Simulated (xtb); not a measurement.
# doublet [GaAsH4]+ at GFN1-xTB

We compute energy and gradient of doublet [GaAsH4]+. 

The results are computed with xtb 6.7.1.

9 further runs of the same task are left out: 9 set aside as unsound or not needed.

## (1) The molecule

[GaAsH4]+ has 6 atoms, charge +1, and is taken as a doublet. As SMILES of the parent species, `[GaH2][AsH2]`. The shape comes from GFN2-xTB, which is rough for such elements, and wasn't checked as a minimum. That shape belongs to the parent species and isn't relaxed for this state.

Bond lengths: Ga1–As2 2.424 Å, Ga1–H3 1.610 Å, Ga1–H4 1.609 Å, As2–H5 1.509 Å, As2–H6 1.513 Å. Angles: Ga1–As2–H5 86.7°, Ga1–As2–H6 86.8°, As2–Ga1–H3 124.5°, As2–Ga1–H4 128.6°, H5–As2–H6 89.0°, H3–Ga1–H4 106.9°.

## (2) Energy and gradient at GFN1-xTB

File input.xyz:

```xyz
6
AsGaH4
Ga    -0.46476    -0.77039    -0.27156
As     0.36924     1.50055    -0.42760
H      0.11692    -1.88876     0.72981
H     -1.66556    -1.45706    -1.09373
H      1.69346     0.95287     0.04615
H     -0.04929     1.66280     1.01693
```

Started as:

```bash
$ xtb input.xyz --grad --json --gfn 1 --chrg 1 -u 1 > run.log 2> xtb.err
```

The program printed:

```text
* xtb version 6.7.1
[...]
          :  # basis functions                  28          :
[...]
          :  # electrons                        11          :
[...]
          :  Hamiltonian                  GFN1-xTB          :
[...]
          :  net charge                          1          :
          :  unpaired electrons                  1          :
[...]
   *** convergence criteria satisfied after 14 iterations ***
[...]
         ::                     SUMMARY                     ::
         :::::::::::::::::::::::::::::::::::::::::::::::::::::
         :: total energy              -5.325654160552 Eh    ::
         :: gradient norm              0.044076627438 Eh/a0 ::
         :: HOMO-LUMO gap              4.725604888573 eV    ::
         ::.................................................::
         :: SCC energy                -5.345464202708 Eh    ::
         :: -> electrostatic           0.114101580406 Eh    ::
         :: repulsion energy           0.021172327885 Eh    ::
         :: dispersion energy         -0.001362285729 Eh    ::
         :: halogen bond corr.         0.000000000000 Eh    ::
         :: add. restraining           0.000000000000 Eh    ::
         :: total charge               1.000000000000 e     ::
         :::::::::::::::::::::::::::::::::::::::::::::::::::::
[...]
         6        1.0296           -0.6338588             -17.2482 (HOMO)
         7                         -0.4601960             -12.5226 (LUMO)
[...]
     #   Z sym  total        # sym  WBO       # sym  WBO       # sym  WBO
 ---------------------------------------------------------------------------
     1  31 Ga   2.449 --     4 H    0.796     3 H    0.793     2 As   0.752
     2  33 As   2.740 --     5 H    0.930     6 H    0.928     1 Ga   0.752
     3   1 H    0.967 --     1 Ga   0.793     4 H    0.107
     4   1 H    0.967 --     1 Ga   0.796     3 H    0.107
     5   1 H    0.986 --     2 As   0.930
     6   1 H    0.985 --     2 As   0.928
 ---------------------------------------------------------------------------
[...]
          | TOTAL ENERGY               -5.325654160552 Eh   |
          | GRADIENT NORM               0.044076627438 Eh/α |
          | HOMO-LUMO GAP               4.725604888573 eV   |
           -------------------------------------------------
[...]
```

Standard error:

```text
normal termination of xtb
```

It took 0.038 s on 1 thread of Intel Xeon Platinum 8488C (Sapphire Rapids), shared host.

## (3) What came out

At GFN1-xTB:

| quantity | value |
| --- | --- |
| total energy | -5.32565 Eh |
| HOMO energy (partly filled) | -17.25 eV |
| LUMO energy | -12.52 eV |
| dispersion energy | -3.58 kJ/mol |
| largest force on an atom | 1.657 eV/Å |
